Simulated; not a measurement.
**In2Se: response at fixed volumes**

This session takes In2Se and sets out to compute its response at set volumes.

Method: DFT PBE, scalar-relativistic, plane waves, PAW.

4 further runs of the same task are left out: 4 set aside as unsound or not needed.

## 1. The starting structure

The structure is cubic, space group Fm-3m (No. 225). Conventional cell: a = 7.559 Å, b = 7.559 Å, c = 7.559 Å, α = 90.00°, β = 90.00°, γ = 90.00°. Around Se (site symmetry m-3m) lie 8 In at 3.27 Å. Around In (site symmetry -43m) lie 4 Se at 3.27 Å.

Coordinates:

```
Se In
1.0
     0.00000    3.77970    3.77970
     3.77970    0.00000    3.77970
     3.77970    3.77970    0.00000
Se In
1 2
Direct
  0.00000 0.00000 0.00000
  0.25000 0.25000 0.25000
  0.75000 0.75000 0.75000
```

This is a trial structure built by rule; it need not be a known or stable form of this composition.

This is a trial structure, the antifluorite prototype, and another one may lie lower.

## 2. Single point at 1.046 V0

input.yaml

```yaml
crystal:
  lattice:
    - [0.0, 3.7797, 3.7797]
    - [3.7797, 0.0, 3.7797]
    - [3.7797, 3.7797, 0.0]
  atoms:
    - { symbol: Se, position: [0.0, 0.0, 0.0] }
    - { symbol: In, position: [0.25, 0.25, 0.25] }
    - { symbol: In, position: [0.75, 0.75, 0.75] }
basis:
  ecutwfc: 420
kpoints:
  mp_grid: { grid: [10, 10, 10] }
hamiltonian:
  xc: pbe
scf:
  occupations: { method: fermi_dirac, width: 0.15 }
output:
  forces: true
  stress: true
  eigenvalues: true
```

The run is started by

```
dft run input.yaml --threads 1 --pin off --max-ram 1228MiB --backend cpu --events-out ev --progress --plain --runs-dir out
```

The program printed, cut to the lines that bear on the results:

```text
Warning: RAYON_NUM_THREADS=1 ignored (pool sized by the plan → 1); use --threads N
band count auto-derived: 27 (N_el = 42.0; filled up to band 21; 26 by the electrons, moments and atoms)
[...]
Pseudopotentials: kind: paw
Pseudopotential: Se, paw, valence charge 16, recommended cutoff 420 eV (normal), Se.paw
Pseudopotential: In, paw, valence charge 13, recommended cutoff 420 eV (normal), In.paw
Functional definition: PBE
[...]
Crystal: 3 atoms, lattice volume = 107.995 Å³
Basis set: ecut = 420 eV, 2085 PW (Γ), exchange–correlation on 72×72×72 points (8 copies of the dense FFT grid, shifted against one another)
Bands: 27, of which v1, the nominal top of the filled ones, is band 21 counted from 1 (20 counted from 0)
Symmetry: 48 space group operations
Space group: Fm-3m (ITA 225), of the structure as read, at distance tolerance 4.8e-5 Å
k-points: 47 of 1000
[...]
SCF iter   1: F=—  HF=-16665.142846 eV  |F-HF|=—  |Δ(HF+E_count)|=         —  Δρ=1.88e-3  dr2=9.58e-3  ethr=1.77e-3  ⟨swp⟩=6.1  Hψ=5389  notcnv=0
[...]
SCF iter   8: F=-16665.140997 eV  HF=-16665.140997 eV  |F-HF|=1.56e-8  |Δ(HF+E_count)|=   3.98e-7  Δρ=4.78e-6  dr2=1.98e-8  ethr=2.38e-10  ⟨swp⟩=6.3  Hψ=5483  notcnv=0
[...]
SCF converged after 8 iterations
Free energy (F): -16665.140997 eV
[...]
E sigma→0 (E₀):  -16665.117729 eV
Entropy (-TS):   -0.046535 eV (-15.512 meV/atom)
Fermi energy:    5.985711 eV
[...]
--- Forces (eV/Å), atoms counted from 1 ---
  atom   1  Se    -0.00000000     0.00000000    -0.00000000
  atom   2  In     0.00000000     0.00000000     0.00000000
  atom   3  In    -0.00000000     0.00000000    -0.00000000
[...]
--- Stress (GPa, compression-positive) ---
       -1.375711      -0.000000      -0.000000
       -0.000000      -1.375711       0.000000
        0.000000      -0.000000      -1.375711
  P = ⅓ Tr σ = -1.3757 GPa (-13.757 kbar)
--- Band table (eV; the first three rows and the last of 47) ---
  k-point 0: bands = ["-41.6109", "-41.6109", "-41.6109", "-41.6106", "-41.6106", "-8.6277", "-8.6277", "-8.5847", "-8.5847", "-8.5847", "-8.5074", "-8.5074", "-8.5074", "-8.4634", "-8.4634", "-6.7299", "0.7492", "3.7205", "3.7205", "3.7205", "4.0040", "6.6358", "6.6358", "6.6358", [...]
[...]
```

It took 4.1 s on 1 thread of Intel Xeon 6975P-C (Granite Rapids), shared host; peak memory 0.48 GiB.

## 3. A run with other settings

Edit input.yaml of step 2 so:

```diff
@@ -17,5 +17,6 @@
   occupations: { method: fermi_dirac, width: 0.15 }
+  max_iter: 5
 output:
   forces: true
+  eigenvalues: true
   stress: true
-  eigenvalues: true
```

The run is started by

```
dft run input.yaml --threads 1 --pin off --max-ram 1228MiB --backend cpu --events-out ev --progress --plain --runs-dir out
```

The program printed:

```text
Warning: RAYON_NUM_THREADS=1 ignored (pool sized by the plan → 1); use --threads N
band count auto-derived: 27 (N_el = 42.0; filled up to band 21; 26 by the electrons, moments and atoms)
Engine: dft, x86_64-unknown-linux-gnu
[... 4 set-up lines as earlier in the session ...]
  parameter kappa = 0.804
  parameter beta = 0.06672455060314922
  exchange = pbe_x(kappa = kappa, mu = beta*pi^2/3)
  correlation = pbe_c(beta = beta)
Crystal: 3 atoms, lattice volume = 107.995 Å³
Basis set: ecut = 420 eV, 2085 PW (Γ), exchange–correlation on 72×72×72 points (8 copies of the dense FFT grid, shifted against one another)
Bands: 27, of which v1, the nominal top of the filled ones, is band 21 counted from 1 (20 counted from 0)
[... 2 set-up lines as earlier in the session ...]
k-points: 47 of 1000
Non-local potential: Se, projectors of the file, l = 0: 2, l = 1: 2, l = 2: 3, l = 3: 1
Non-local potential: In, projectors of the file, l = 0: 2, l = 1: 2, l = 2: 2, l = 3: 2
PAW form: soft (Blöchl's): semilocal exchange-correlation on the pseudo side does not see the compensation charge
PAW one-centre angular grid: Se, 590 points (default); XC on 64 Gauss nodes
PAW one-centre angular grid: In, 590 points (default); XC on 64 Gauss nodes
Initial density: superposition of atomic densities (neutral atoms: chi_scale 0, normalization atom), corrected by the library's trained network
Initial wavefunctions: pseudopotential atomic-orbital guess
Functional: x = pbe(κ = 0.804, μ = 0.2195149727645171), c = pbe(β = 0.06672455060314922)
SCF iter   1: F=—  HF=-16665.142846 eV  |F-HF|=—  |Δ(HF+E_count)|=         —  Δρ=1.88e-3  dr2=9.58e-3  ethr=1.77e-3  ⟨swp⟩=6.1  Hψ=5389  notcnv=0
preconditioner: auto → Kerker (q_TF=auto, 2.331 Å⁻¹)  [metal: Δε(μ)=0.126 eV  Ē_g=13.912 eV  σ=0.150 eV  W_gap=0.20  n_scr=14 (ndim 8)  ℏωp=20.2 eV  f_vac=0.107  D(μ)=0.54/eV (n_scr^D=0)]
SCF iter   2: F=—  HF=-16665.139905 eV  |F-HF|=—  |Δ(HF+E_count)|=   2.94e-3  Δρ=8.13e-4  dr2=2.32e-3  ethr=2.28e-5  ⟨swp⟩=2.4  Hψ=2321  notcnv=0
SCF iter   3: F=—  HF=-16665.140114 eV  |F-HF|=—  |Δ(HF+E_count)|=   2.09e-4  Δρ=4.32e-4  dr2=7.27e-4  ethr=5.53e-6  ⟨swp⟩=3.1  Hψ=6107  notcnv=0
SCF iter   4: F=—  HF=-16665.140518 eV  |F-HF|=—  |Δ(HF+E_count)|=   4.04e-4  Δρ=2.66e-4  dr2=2.40e-4  ethr=1.73e-6  ⟨swp⟩=3.0  Hψ=4823  notcnv=0
SCF iter   5: F=—  HF=-16665.140953 eV  |F-HF|=—  |Δ(HF+E_count)|=   4.35e-4  Δρ=1.35e-4  dr2=2.18e-5  ethr=5.70e-7  ⟨swp⟩=3.3  Hψ=4986  notcnv=0
Error: did not converge after 5 iterations: dr2 = 2.18e-5 (threshold 1.00e-7), under the density mixer `msr1`, which `scf.mixing.algorithm: auto` chose by the deck's other keys (type `scf.mixing.algorithm: msr1` to keep it); raise `scf.max_iter`, which need not help a stalled SCF, or adjust the mixing (`scf.mixing`) or, under a smearing, its width (`scf.occupations.width`, in either direction: another width is another result); this SCF holds its density and magnetisation to the symmetry operations that it keeps, and cannot end on a state that breaks one of them: if the state sought breaks one, re-run with `crystal.symmetry.detect: false`, without `crystal.symmetry.time_reversal: true`, on a non-collinear deck whose state breaks time reversal, with `crystal.symmetry.time_reversal: false` beside it (there exact exchange or a DFT+U term alone can polarise the run; a magnetic state wants starting moments), where the deck allows it (that run may end on another state, and need not converge either); this run sums exchange and correlation on more points than the dense box has (`basis.xc_grid`), where a deck that converges on the dense box may not converge: try another level (where the key is left out runs that use forces, runs that use the stress, dielectric runs by a finite field, finite-displacement phonons, runs of phonons.displacement_patterns under a GGA or a meta-GGA, phonons by method: dfpt, dielectric runs by the response, runs on support functions, runs on PAW files under a meta-GGA or a hybrid on one, runs at kind: all_electron or under a hybrid on a GGA, runs under a text's formulas of a gradient, and runs on PAW files that evaluate rPW86 or Becke's exchange or LYP's correlation can take a finer level, which can go by the root key accuracy; a number is taken as typed), or, where it is served, `1`, the dense box, on which forces and the stress change with where the atoms sit on the grid; a lower level also moves a field's Born charges, by the response (dielectric, § Limitations, in the input reference) or by a finite field; under a meta-GGA, try another mixer (`scf.mixing.algorithm: anderson` or `broyden`); mind that the stability of the state on which such a run converges can go unchecked at the default of `scf.lower_state_search`; see `basis.xc_grid`, Limitations — the other mixer that `auto` picks from is left to try (`scf.mixing.algorithm: broyden`); it can need more iterations, either can converge an SCF that the other leaves open, and the two can end on different states; the input reference at `scf.mixing.algorithm` says more, and from which start to try it
```

Run time: 3.5 s. Hardware: 1 thread of Intel Xeon 6975P-C (Granite Rapids), shared host; peak memory 0.45 GiB.

Convergence of the two runs. The quantity is the density residual dr2, in eV.

```csv
cycle,this run,step 2
1,0.00958,0.00958
2,0.00232,0.00232
3,7.3e-4,7.3e-4
4,2.4e-4,2.4e-4
5,2.2e-5,2.2e-5
6,-,5.2e-6
7,-,4.0e-7
8,-,2.0e-8
```

## 4. Why it ended so

The SCF did not converge in 5 cycles. The density residual dr2 fell from 0.00958 to 2.2e-5 eV (threshold 1.0e-7) and was still falling. Its numbers are not properties of the system.

The suspect setting: scf.max_iter is 5. The run was allowed too few self-consistency cycles to reach its threshold.

Remedy: delete scf.max_iter (the default then holds).

## 5. Phonons at Γ at 1.046 V0

Edit input.yaml of step 2 so:

```diff
@@ -18,4 +18,5 @@
 output:
-  forces: true
-  stress: true
   eigenvalues: true
+phonons:
+  method: dfpt
+  eigenvectors: true
```

The run is started by

```
dft run input.yaml --threads 1 --pin off --max-ram 1228MiB --backend cpu --events-out ev --progress --plain --runs-dir out
```

The program printed:

```text
Warning: RAYON_NUM_THREADS=1 ignored (pool sized by the plan → 1); use --threads N
band count auto-derived: 27 (N_el = 42.0; filled up to band 21; 26 by the electrons, moments and atoms)
zone centre: on kpoints.mp_grid the ground state, and the responses unless they are solved on pairs of k-points, stand on 102 of the mesh's 1000 k-points, reduced under 8 symmetry operations, with k and −k counted as one. Each operation leaves every solved displacement unchanged or reverses it
[... 9 set-up lines as earlier in the session ...]
Crystal: 3 atoms, lattice volume = 107.995 Å³
Basis set: ecut = 420 eV, 2085 PW (Γ), exchange–correlation on 72×72×72 points (8 copies of the dense FFT grid, shifted against one another)
Bands: 27, of which v1, the nominal top of the filled ones, is band 21 counted from 1 (20 counted from 0)
[... 1 set-up line as earlier in the session ...]
k-points: 102 of 1000 (irreducible under 8 space group operations, time reversal used)
[... 8 set-up lines as earlier in the session ...]
SCF iter   1: F=—  HF=-16665.142832 eV  |F-HF|=—  |Δ(HF+E_count)|=         —  Δρ=1.89e-3  dr2=9.61e-3  ethr=1.77e-3  ⟨swp⟩=6.2  Hψ=11737  notcnv=0
preconditioner: auto → Kerker (q_TF=auto, 2.331 Å⁻¹)  [metal: Δε(μ)=0.126 eV  Ē_g=13.912 eV  σ=0.150 eV  W_gap=0.20  n_scr=14 (ndim 8)  ℏωp=20.2 eV  f_vac=0.107  D(μ)=0.54/eV (n_scr^D=0)]
SCF iter   2: F=—  HF=-16665.139901 eV  |F-HF|=—  |Δ(HF+E_count)|=   2.93e-3  Δρ=8.13e-4  dr2=2.32e-3  ethr=2.29e-5  ⟨swp⟩=2.5  Hψ=5049  notcnv=0
SCF iter   3: F=—  HF=-16665.140110 eV  |F-HF|=—  |Δ(HF+E_count)|=   2.09e-4  Δρ=4.33e-4  dr2=7.33e-4  ethr=5.52e-6  ⟨swp⟩=1.6  Hψ=3444  notcnv=0
SCF iter   4: F=—  HF=-16665.140518 eV  |F-HF|=—  |Δ(HF+E_count)|=   4.08e-4  Δρ=2.66e-4  dr2=2.38e-4  ethr=1.75e-6  ⟨swp⟩=2.0  Hψ=3223  notcnv=0
SCF iter   5: F=—  HF=-16665.140955 eV  |F-HF|=—  |Δ(HF+E_count)|=   4.37e-4  Δρ=1.34e-4  dr2=2.13e-5  ethr=5.67e-7  ⟨swp⟩=2.8  Hψ=4407  notcnv=0
SCF iter   6: F=—  HF=-16665.140990 eV  |F-HF|=—  |Δ(HF+E_count)|=   3.45e-5  Δρ=4.58e-5  dr2=5.11e-6  ethr=5.08e-8  ⟨swp⟩=2.0  Hψ=4995  notcnv=0
SCF iter   7: F=—  HF=-16665.140996 eV  |F-HF|=—  |Δ(HF+E_count)|=   5.79e-6  Δρ=1.83e-5  dr2=3.98e-7  ethr=1.22e-8  ⟨swp⟩=2.0  Hψ=4999  notcnv=0
SCF iter   8: F=—  HF=-16665.140997 eV  |F-HF|=—  |Δ(HF+E_count)|=   1.02e-6  Δρ=4.80e-6  dr2=2.04e-8  ethr=9.49e-10  ⟨swp⟩=3.0  Hψ=5204  notcnv=0
SCF iter   9: F=—  HF=-16665.140997 eV  |F-HF|=—  |Δ(HF+E_count)|=   2.35e-8  Δρ=7.46e-7  dr2=4.91e-10  ethr=4.85e-11  ⟨swp⟩=2.0  Hψ=4483  notcnv=0
SCF iter  10: F=—  HF=-16665.140997 eV  |F-HF|=—  |Δ(HF+E_count)|=  8.88e-10  Δρ=1.41e-7  dr2=2.07e-11  ethr=1.17e-12  ⟨swp⟩=2.0  Hψ=3497  notcnv=0
SCF iter  11: F=-16665.140997 eV  HF=-16665.140997 eV  |F-HF|=7.28e-12  |Δ(HF+E_count)|=  4.73e-11  Δρ=2.77e-8  dr2=8.44e-13  ethr=1.00e-12  ⟨swp⟩=6.0  Hψ=10409  notcnv=0
SCF 1 converged in 11 iterations: F = -16665.140997 eV  dr2 = 8.44e-13
DFPT response loops at Γ: preconditioner auto → Kerker (q_TF=auto, 2.331 Å⁻¹) (partly filled bands, converged f_vac=0.113); β = 1.00, the filter's whole step (`scf.mixing.beta` (0.50) is not read by the response loops under this deck's `scf.mixing.preconditioner`; to damp them name `kerker` or `kerker_dos`, under which they read `scf.mixing.beta`, and type it under 1.00, their step now; both keys bind the ground state too); Broyden in place of MSR1
the run's response loops start from zero, take more passes and end by a threshold: the memory limit or budget leaves too little room for the subspace of the ground state's own states beside the solves, or none could be made (phonons.method)
SCF converged after 11 iterations
Free energy (F): -16665.140997 eV
Harris-Foulkes:  -16665.140997 eV  (|F-HF|=7.28e-12)
Internal energy: -16665.094462 eV  (E = F + TS)
E sigma→0 (E₀):  -16665.117729 eV
Entropy (-TS):   -0.046535 eV (-15.512 meV/atom)
Fermi energy:    5.985741 eV
--- Per-component energies (eV) ---
  E_band       = -571.897222
  E_kinetic    = 593.947936
  E_local      = -5503.670965  (includes V_loc(G=0)·N_el)
  E_nonlocal   = 136.148806
  E_hartree    = 2434.518164
  E_xc         = -534.853548
  E_vxc        = -295.569260  (∫ρ·V_xc dr)
  E_paw        = -10211.037334  (= ΣΔE_a)
  E_vpaw       = -371.789490  (= ΣTr[D̂ρ^β])
  E_aug_tail   = -0.000552  (compensation charges beyond the density's cutoff)
  E_ewald      = -3580.146968
  E_smearing   = -0.046535  (= −TS)
  E_closure    = -0.000000  (closes the sum)
  Σ components = -16665.140997   (vs F -16665.140997, Δ=0.00e0)
--- Band table (eV; the first three rows and the last of 102) ---
  k-point 0: bands = ["-41.6107", "-41.6107", "-41.6107", "-41.6103", "-41.6103", "-8.6275", "-8.6275", "-8.5846", "-8.5846", "-8.5846", "-8.5073", "-8.5073", "-8.5073", "-8.4633", "-8.4633", "-6.7299", "0.7492", "3.7205", "3.7205", "3.7205", "4.0040", "6.6358", "6.6358", "6.6358", "10.4246", "10.4246", "10.4246"]
  k-point 1: bands = ["-41.6107", "-41.6107", "-41.6107", "-41.6103", "-41.6103", "-8.6237", "-8.6237", "-8.5865", "-8.5824", "-8.5824", "-8.5092", "-8.5089", "-8.5089", "-8.4674", "-8.4674", "-6.7072", "0.6791", "3.5216", "3.6731", "3.6731", "4.0097", "6.7395", "6.7395", "7.0877", "10.1179", "10.1179", "10.2133"]
  k-point 2: bands = ["-41.6107", "-41.6107", "-41.6107", "-41.6103", "-41.6103", "-8.6124", "-8.6124", "-8.5905", "-8.5761", "-8.5761", "-8.5151", "-8.5135", "-8.5135", "-8.4793", "-8.4793", "-6.6468", "0.5163", "2.8608", "3.5618", "3.5618", "4.4627", "6.9826", "6.9826", "7.8983", "9.7266", "9.7266", "9.9558"]
  k-point 101: bands = ["-41.6107", "-41.6107", "-41.6107", "-41.6103", "-41.6103", "-8.6263", "-8.5986", "-8.5840", "-8.5609", "-8.5407", "-8.5387", "-8.5254", "-8.5153", "-8.5129", "-8.4930", "-6.3993", "0.4385", "0.9373", "2.5491", "4.5984", "5.5554", "6.1684", "7.4406", "9.2444", "9.7222", "11.1141", "11.9337"]
--- Phonons (Γ-DFPT): 2 representative perturbations + reference, on 102 of 1000 k-points (Σ response iterations 18) ---
  k mesh reduced under 8 symmetry operations, with k and −k counted as one. Each operation leaves every solved displacement unchanged or reverses it
  ASR residual: 1.117e-4 → 0.000e0 eV/Å²; symmetrization residual: 1.100e-4 eV/Å²
  ASR residual per site (eV/Å²): 8.73e-5 1.12e-4 1.12e-4
  Γ frequencies (cm⁻¹): 0.00 0.00 0.00 60.77 60.77 60.77 67.45 67.45 67.45
  non-analytic LO–TO correction: not included (Born effective charges unavailable; polar crystals: no LO–TO splitting at Γ)
```

Wall time 86 s (1 thread of Intel Xeon 6975P-C (Granite Rapids), shared host); peak memory 1.1 GiB.

The optical modes at Γ, the three translations left out (i: imaginary):

```csv
cm⁻¹,modes
61,3
67,3
```

Displacements in the lowest optical mode (61 cm⁻¹), eigenvector over the root of the mass, scaled so that the longest move is 1. It is one member of a degenerate level, so its direction within the level is arbitrary.

| atom | x | y | z |
| --- | --- | --- | --- |
| Se1 | 0.00 | 0.00 | 0.00 |
| In2 | -0.22 | -0.03 | 0.98 |
| In3 | 0.22 | 0.03 | -0.98 |

Displacements in the highest mode (67 cm⁻¹), eigenvector over the root of the mass, scaled so that the longest move is 1. It is one member of a degenerate level, so its direction within the level is arbitrary.

```csv
atom,x,y,z
Se1,0.00,0.03,-1.00
In2,0.00,-0.01,0.34
In3,0.00,-0.01,0.34
```

## 6. Summary of results

| quantity | value |
| --- | --- |
| pressure, gap at 1.046 V0 | -1.4 GPa, none (metal) |
| optical modes at Γ at 1.046 V0 | 61 to 67 cm⁻¹ |
| step 3, run with max_iter 5 (against step 2) | not converged, 5 SCF cycles |

In words: No zone-centre mode at 1.046 V0 is imaginary. That tests stability at Γ alone. The final runs have no spin polarisation, so a magnetic state may lie lower. For a metal these values are sensitive to the k mesh.

Counted by bands, a gap of 0.02 eV stays open on the mesh in 2 runs that read as metallic: the smearing reaches across it.
